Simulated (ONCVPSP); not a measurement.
# Pseudopotential generation for copper: ONCV, PBE

Do these settings give a usable potential? It is generated, then checked for transferability, scattering, ghosts and hardness.

The numbers are computed with ONCVPSP 4.0.1.1 (patched build) (PBE, scalar-relativistic, spin-unpolarised reference atom).

### 1 Settings

Typed settings, in words:

- element: copper (Cu, Z = 29)
- type: optimised norm-conserving Vanderbilt (ONCV)
- frozen core: [Ne]
- valence charge: 19
- reference configuration: 3s2 3p6 3d10 4s1
- partial waves: 3s+4s: rc 1.25 bohr, ncon 4, nbas 9, qcut 8.5 1/bohr, 2 projectors; 3p: rc 0.90 bohr, ncon 3, nbas 8, qcut 9.3 1/bohr, 2 projectors, debl 3.7 Ha; 3d: rc 1.35 bohr, ncon 5, nbas 9, qcut 8.2 1/bohr, 1 projector
- local potential: polynomial inside 0.80 bohr (lpopt 2, dvloc0 0 Ha)
- core correction: Teter function fitted to the true core (icmod 2), fcfact 0.55

The outer shells as boxes (Hund's rule for the drawing; the calculation is spin-unpolarised):

```
[Ne] core
3s [↑↓]
3p [↑↓][↑↓][↑↓]
3d [↑↓][↑↓][↑↓][↑↓][↑↓]
4s [↑ ]
```

### 2 Generation

File Cu.dat:

```
# ATOM AND REFERENCE CONFIGURATION
# atsym  z   nc   nv     iexc    psfile
  Cu 29.00    3    4        4      upf
#
#   n    l    f
    1    0    2.00
    2    0    2.00
    2    1    6.00
    3    0    2.00
    3    1    6.00
    3    2   10.00
    4    0    1.00
#
# PSEUDOPOTENTIAL AND OPTIMIZATION
# lmax
    2
#
#   l,   rc,      ep,       ncon, nbas, qcut
    0    1.25    0.00    4    9    8.50
    1    0.90    0.00    3    8    9.30
    2    1.35    0.00    5    9    8.20
#
# LOCAL POTENTIAL
# lloc, lpopt,  rc(5),   dvloc0
    4    2    0.80    0.00
#
# VANDERBILT-KLEINMAN-BYLANDER PROJECTORs
# l, nproj, debl
    0    2    1.80
    1    2    3.70
    2    1    1.40
#
# MODEL CORE CHARGE
# icmod, fcfact, rcfact
    2    0.55    0.75
#
# LOG DERIVATIVE ANALYSIS
# epsh1, epsh2, depsh
   -6.00    5.00    0.04
#
# OUTPUT GRID
# rlmax, drl
    6.00    0.01
#
# TEST CONFIGURATIONS
# ncnf
    4
# nvcnf
#   n    l    f
    4
    3    0    2.00
    3    1    6.00
    3    2   10.00
    4    0    0.00
#
    4
    3    0    2.00
    3    1    6.00
    3    2    9.00
    4    0    0.00
#
    4
    3    0    2.00
    3    1    6.00
    3    2    8.00
    4    0    0.00
#
    4
    3    0    2.00
    3    1    6.00
    3    2   10.00
    4    0    0.50
#
```

Run with:

```
$ oncvpsp.x < Cu.dat > Cu.out
```

What the program wrote to Cu.out (without the consistency checks and plot data):

```text
ONCVPSP  (Optimized Norm-Conservinng Vanderbilt PSeudopotential)
scalar-relativistic version 4.0.1.1, modified

#   n    l    f        energy (Ha)
    1    0    2.00    -3.2527452E+02
    2    0    2.00    -3.9045224E+01
    2    1    6.00    -3.3698282E+01
    3    0    2.00    -4.2152924E+00
    3    1    6.00    -2.6512387E+00
    3    2   10.00    -1.8516466E-01
    4    0    1.00    -1.6941097E-01

Reference configufation results
  iterations    31
  all-electron total energy (Ha)   -1.65484922D+03

Begin loop to  construct optimized pseudo wave functions
and semi-local pseudopoentials for all angular momenta

Calculating optimized projector #   1

 for l=   0

    Fraction of norm inside rc  0.959240
    Optimizing pswf for qcut=   8.50 a_B^-1,  ecut=  36.14 Ha
    Residual kinetic energy error=  2.02D-05 Ha

    Energy error per electron        Cutoff
         Ha          eV             Ha
         0.01000     0.27211       12.28
         0.00100     0.02721       17.40
         0.00010     0.00272       30.69
         0.00001     0.00027       67.75

Calculating optimized projector #   2

 for l=   0

    Fraction of norm inside rc  0.035683
    Optimizing pswf for qcut=   8.50 a_B^-1,  ecut=  36.14 Ha
    Residual kinetic energy error=  1.65D-05 Ha

    Energy error per electron        Cutoff
         Ha          eV             Ha
         0.01000     0.27211        8.65
         0.00100     0.02721       13.16
         0.00010     0.00272       29.54
         0.00001     0.00027       40.23

   Wellstate for l =  1  n =  5
     eigenvalue =   1.0488
     asymptotic potential =   1.5488
     half-point radius =  4.2073

Calculating optimized projector #   1

 for l=   1

    Fraction of norm inside rc  0.732111
    Optimizing pswf for qcut=   9.30 a_B^-1,  ecut=  43.27 Ha
    Residual kinetic energy error=  6.55D-04 Ha

    Energy error per electron        Cutoff
         Ha          eV             Ha
         0.01000     0.27211       33.78
         0.00100     0.02721       41.96
         0.00010     0.00272       93.90
         0.00001     0.00027      262.54

Calculating optimized projector #   2

 for l=   1

    Fraction of norm inside rc  0.025180
    Optimizing pswf for qcut=   9.30 a_B^-1,  ecut=  43.27 Ha
    Residual kinetic energy error=  8.47D-05 Ha

    Energy error per electron        Cutoff
         Ha          eV             Ha
         0.01000     0.27211       24.75
         0.00100     0.02721       34.55
         0.00010     0.00272       42.79
         0.00001     0.00027       71.56

Calculating optimized projector #   1

 for l=   2

    Fraction of norm inside rc  0.767557
    Optimizing pswf for qcut=   8.21 a_B^-1,  ecut=  33.67 Ha
    Residual kinetic energy error=  3.75D-02 Ha

    Energy error per electron        Cutoff
         Ha          eV             Ha
         0.01000     0.27211       80.86
         0.00100     0.02721      154.56
         0.00010     0.00272      174.18
         0.00001     0.00027      237.65

Construct Vanderbilt / Kleinmman-Bylander projectors

B matrix Hermiticity error, ll=   0
   1   2    4.1830E-04

  Orthonormal projector coefficients  7.6464E+00  2.0047E+00

B matrix Hermiticity error, ll=   1
   1   2   -4.0797E-04

  Orthonormal projector coefficients -1.5327E+00  1.3774E+00

Model core correction analysis
  based on d2Exc/dn_idn_j

d2excae - all-electron derivatives

   -4.338144D-02   -4.014180D-02   -2.757816D-02   -1.541291D-03
   -4.014198D-02   -3.848482D-02   -2.725529D-02   -1.864240D-03
   -2.757852D-02   -2.725551D-02   -2.460790D-02   -7.274296D-03
   -1.541147D-03   -1.863896D-03   -7.272240D-03   -3.482237D-02

d2excps - pseudofunction derivatives with no core correction

   -5.872604D-02   -4.311714D-02   -2.556935D-02   -2.514544D-03
   -4.311957D-02   -4.080909D-02   -2.767231D-02   -2.073110D-03
   -2.556938D-02   -2.767248D-02   -2.590507D-02   -7.030969D-03
   -2.515286D-03   -2.072784D-03   -7.028909D-03   -3.486326D-02

rms 2nd derivative error    4.113874E-03

amplitude prefactor, scale prefactor
   12.7922    1.1563

d2excps - pseudofunction derivatives with core correction

   -4.108234D-02   -3.880804D-02   -2.539133D-02   -1.607672D-03
   -3.880804D-02   -3.899328D-02   -2.768026D-02   -1.853403D-03
   -2.539146D-02   -2.768041D-02   -2.609765D-02   -7.015630D-03
   -1.607527D-03   -1.853061D-03   -7.013570D-03   -3.481678D-02

rms 2nd derivative error    1.156275E-03

Pseudoatom total energy -190.846512

Diagnostic tests using Vanderbilt-Kleinman-Bylander pseudopotentials
  1 or more projectors used as specified by nproj input data

   l    rcore       rmatch      e in        delta e   norm test  slope test

   0   1.2513936   1.2893886  -4.2152924   0.0000087   1.0002343   1.0002129
   0   1.2513936   1.2893886  -0.1694110   0.0000047   1.0000438   1.0000344

   1   0.9005441   0.9278866  -2.6512387  -0.0000493   1.0002143   1.0002604
   1   0.9005441   0.9278866   1.0487613   0.0000946   1.0004929   1.0004929

   2   1.3525947   1.3936624  -0.1851647  -0.0000021   0.9999998   1.0000088

 Testing for bound ghosts
   n   l    E NL Schr. Eq   E Basis Diag.   E Cutoff

   1   0       -4.215284       -4.215282    223.95
   2   0       -0.169406        0.000329    223.95

   2   1       -2.651288       -2.649957    373.15

   3   2       -0.185167       -0.180022    188.36

 Testing for highly-localized positive-energy ghosts
       l    <radius>/rc     E Basis Diag.   E Cutoff

Test configuration 0

   n   l     f        eae           eps        diff
   1   0  2.0000 -325.27451999
   2   0  2.0000  -39.04522397
   2   1  6.0000  -33.69828223
   3   0  2.0000   -4.21529237   -4.21528363    8.74D-06
   3   1  6.0000   -2.65123870   -2.65128799   -4.93D-05
   3   2 10.0000   -0.18516466   -0.18516672   -2.05D-06
   4   0  1.0000   -0.16941097   -0.16940630    4.67D-06

    Total energies and differences
      AE_ref= -1.65484922D+03  AE_tst= -1.65484922D+03  dif=  0.00D+00
      PS_ref= -1.90846512D+02  PS_tst= -1.90846512D+02  dif=  5.23D-12
      PSP excitation error= -5.23D-12

Test configuration 1

   n   l     f        eae           eps        diff
   1   0  2.0000 -325.59186900
   2   0  2.0000  -39.35290449
   2   1  6.0000  -34.00678728
   3   0  2.0000   -4.53200588   -4.53210910   -1.03D-04
   3   1  6.0000   -2.96913099   -2.96858120    5.50D-04
   3   2 10.0000   -0.50194273   -0.50203618   -9.34D-05

    Total energies and differences
      AE_ref= -1.65484922D+03  AE_tst= -1.65454971D+03  dif=  3.00D-01
      PS_ref= -1.90846512D+02  PS_tst= -1.90547190D+02  dif=  2.99D-01
      PSP excitation error=  1.92D-04

Test configuration 2

   n   l     f        eae           eps        diff
   1   0  2.0000 -326.21755518
   2   0  2.0000  -39.99094519
   2   1  6.0000  -34.64342349
   3   0  2.0000   -5.15541721   -5.15918929   -3.77D-03
   3   1  6.0000   -3.58743895   -3.59065231   -3.21D-03
   3   2  9.0000   -1.08881248   -1.09000174   -1.19D-03

    Total energies and differences
      AE_ref= -1.65484922D+03  AE_tst= -1.65376575D+03  dif=  1.08D+00
      PS_ref= -1.90846512D+02  PS_tst= -1.89762436D+02  dif=  1.08D+00
      PSP excitation error= -6.07D-04

Test configuration 3

psatom: WARNING lschvkbb convergence error n,l,iter=   3   2   3
ea(ii),et,emin,emax -1.851667E-01 -2.036834E-01 -2.036834E-01 -2.036834E-01
run_config: WARNING for fully non-local PS atom, stg. 1
 WARNING no output for configuration 4

Test configuration 4

   n   l     f        eae           eps        diff
   1   0  2.0000 -325.42463590
   2   0  2.0000  -39.19106666
   2   1  6.0000  -33.84449351
   3   0  2.0000   -4.36527124   -4.36524820    2.30D-05
   3   1  6.0000   -2.80180085   -2.80153656    2.64D-04
   3   2 10.0000   -0.33555824   -0.33558612   -2.79D-05
   4   0  0.5000   -0.29759291   -0.29745163    1.41D-04

    Total energies and differences
      AE_ref= -1.65484922D+03  AE_tst= -1.65473295D+03  dif=  1.16D-01
      PS_ref= -1.90846512D+02  PS_tst= -1.90730319D+02  dif=  1.16D-01
      PSP excitation error=  8.28D-05
```

It took 4.5 s on 1 thread of Intel Xeon Platinum 8375C at 2.90GHz, shared host.

All-electron and pseudo partial waves u(r) = r·R(r), from the program's wave files:

```tsv
r (bohr)	3s AE	3s PS	3p AE	3p PS
0.068	-0.0047	0.2176	-0.4671	0.0407
0.135	-0.6527	0.4245	-0.6469	0.1535
0.202	-0.6003	0.6167	-0.3818	0.3228
0.270	-0.1430	0.7901	0.0686	0.5284
0.338	0.3890	0.9357	0.5084	0.7412
0.405	0.8218	1.0479	0.8478	0.9318
0.473	1.1176	1.1276	1.0774	1.0848
0.540	1.2735	1.1714	1.2005	1.1838
0.608	1.3235	1.1819	1.2438	1.2292
0.675	1.2969	1.1610	1.2281	1.2228
0.742	1.2226	1.1135	1.1744	1.1747
0.810	1.1197	1.0436	1.0962	1.0969
0.878	1.0046	0.9583	1.0059	1.0057
0.945	0.8893	0.8649	0.9126	0.9124
1.013	0.7765	0.7663	0.8186	0.8184
1.080	0.6732	0.6701	0.7300	0.7298
1.148	0.5781	0.5776	0.6459	0.6458
1.215	0.4947	0.4946	0.5699	0.5698
1.283	0.4202	0.4201	0.4999	0.4998
1.350	0.3565	0.3564	0.4379	0.4378
1.418	0.3007	0.3006	0.3819	0.3818
1.485	0.2535	0.2534	0.3330	0.3329
1.553	0.2126	0.2126	0.2892	0.2891
1.620	0.1785	0.1785	0.2513	0.2513
1.688	0.1492	0.1491	0.2176	0.2175
1.755	0.1248	0.1248	0.1886	0.1886
```

Densities times 4π (e/bohr³); a dash where the program caps the true core:

```tsv
r (bohr)	pseudo valence	true core	model core
0.068	23.17	–	694
0.202	35.91	–	362
0.338	54.07	97.63	87.49
0.473	64.18	8.971	7.259
0.608	58.72	0.7678	0.02926
0.742	43.41	0.06552	0.01171
0.878	25.07	0.005415	0.0002772
1.013	12.31	0.000462	0.0001398
1.148	6.354	4.001e-05	7.483e-05
1.283	3.661	3.524e-06	0
1.418	2.232	3.554e-07	0
1.553	1.425	0	0
1.688	0.9524	0	0
```

### 3 Transferability, from the output's test configurations

1 test gave no usable energy difference (3s2 3p6 3d8 4s0).

The tests as a table, with energies relative to 3s2 3p6 3d10 4s1.

```csv
valence configuration,charge,ΔE all-electron (eV),error AE − PS (meV)
3s2 3p6 3d10 4s0,+1,8.150,+5.2
3s2 3p6 3d9 4s0,+2,29.483,-17
3s2 3p6 3d10 4s0.5,+0.5,3.164,+2.3
```

### 4 Does it scatter like the atom?

Taken from the files of the generation run. The phase is arctan(r·R′/R) of the radial function R, unwrapped, with energies in Ha. A pole is an energy at which the radial function vanishes at the test radius. The pseudo phase is shifted by a multiple of π to meet the all-electron one at the reference energy. Levels narrower than the energy grid can be missing from the poles. The last column is the largest difference on the grid between −0.5 and +0.5 Ha.

| channel | radius (bohr) | reference (Ha) | poles AE | poles PS | window around the reference with phases within 0.05 rad (Ha) | largest difference near zero (rad) |
| --- | --- | --- | --- | --- | --- | --- |
| s | 1.27 | -0.17 | -3.68 | -3.68 | the whole range | 0.000 |
| p | 0.91 | -2.65 | 0.94 | 0.94 | the whole range | 0.000 |
| d | 1.37 | -0.19 | 0.51 | 0.55 | below 1.5 | 0.010 |

Phases (rad) along the scan:

```tsv
E (Ha)	d AE	d PS	p AE	p PS
-5.96	1.309	1.310	0.452	0.452
-5.40	1.292	1.294	0.173	0.173
-4.84	1.272	1.274	-0.176	-0.177
-4.28	1.247	1.250	-0.531	-0.531
-3.72	1.215	1.218	-0.820	-0.820
-3.16	1.171	1.176	-1.028	-1.028
-2.60	1.108	1.115	-1.176	-1.176
-2.04	1.003	1.014	-1.284	-1.284
-1.48	0.792	0.810	-1.364	-1.364
-0.92	0.214	0.239	-1.427	-1.427
-0.36	-0.903	-0.901	-1.479	-1.479
0.20	-1.430	-1.425	-1.522	-1.522
0.76	-1.654	-1.636	-1.560	-1.560
1.32	-1.809	-1.770	-1.593	-1.593
1.88	-1.970	-1.889	-1.624	-1.624
2.44	-2.199	-2.027	-1.653	-1.653
3.00	-2.607	-2.219	-1.681	-1.681
3.56	-3.278	-2.525	-1.710	-1.710
4.12	-3.865	-3.006	-1.739	-1.739
4.68	-4.180	-3.549	-1.769	-1.769
```

### 5 Plane-wave cutoff and ghosts

Read off the output, the cutoffs (Ha) at which the residual kinetic energy of the hardest occupied pseudo-wave falls to 1 and 0.1 mHa per electron: 155 Ha and 174 Ha.

The program's own ghost test: no bound ghost flagged; no localised positive-energy state flagged.

Cutoff (Ha) at which the first wave of each channel reaches a given error (Ha per electron):

```tsv
error	s	p	d
1.0e-02	12.3	33.8	80.9
3.2e-03	14.1	37.7	138.8
1.0e-03	17.4	42.0	154.6
3.2e-04	26.7	48.6	165.1
1.0e-04	30.7	93.9	174.2
3.2e-05	34.6	179.8	184.4
1.0e-05	67.8	262.5	237.7
```

### 6 Results

```
                                                quantity                                           value
  cutoffs for 1 and 0.1 mHa per electron, occupied waves                               155 Ha and 174 Ha
                                            bound ghosts                                      none found
                                          GHOST(+) flags                              none at low energy
                            largest test error (AE − PS)  -17 meV, for 3s2 3p6 3d9 4s0 (1 test unsolved)
largest phase difference near zero energy, channels read                                       0.010 rad
 rms error of d²Exc/dn², without and with the model core                               4.11 and 1.16 mHa
```

What this shows: By total energies transferability is good where solved: the largest error is 17 meV on 29.5 eV, for 3s2 3p6 3d9 4s0. Of the tests 1 gave no usable energy difference, which is a warning in itself. By its cutoff, 155 Ha for the looser tolerance, it is very hard. At the looser tolerance the 3d wave is the slowest; 3p needs 42 Ha. No bound ghost shows below the valence levels. Near zero energy the phases of the channels with partial waves agree within 0.010 rad. All of this concerns the isolated atom, not yet a solid.
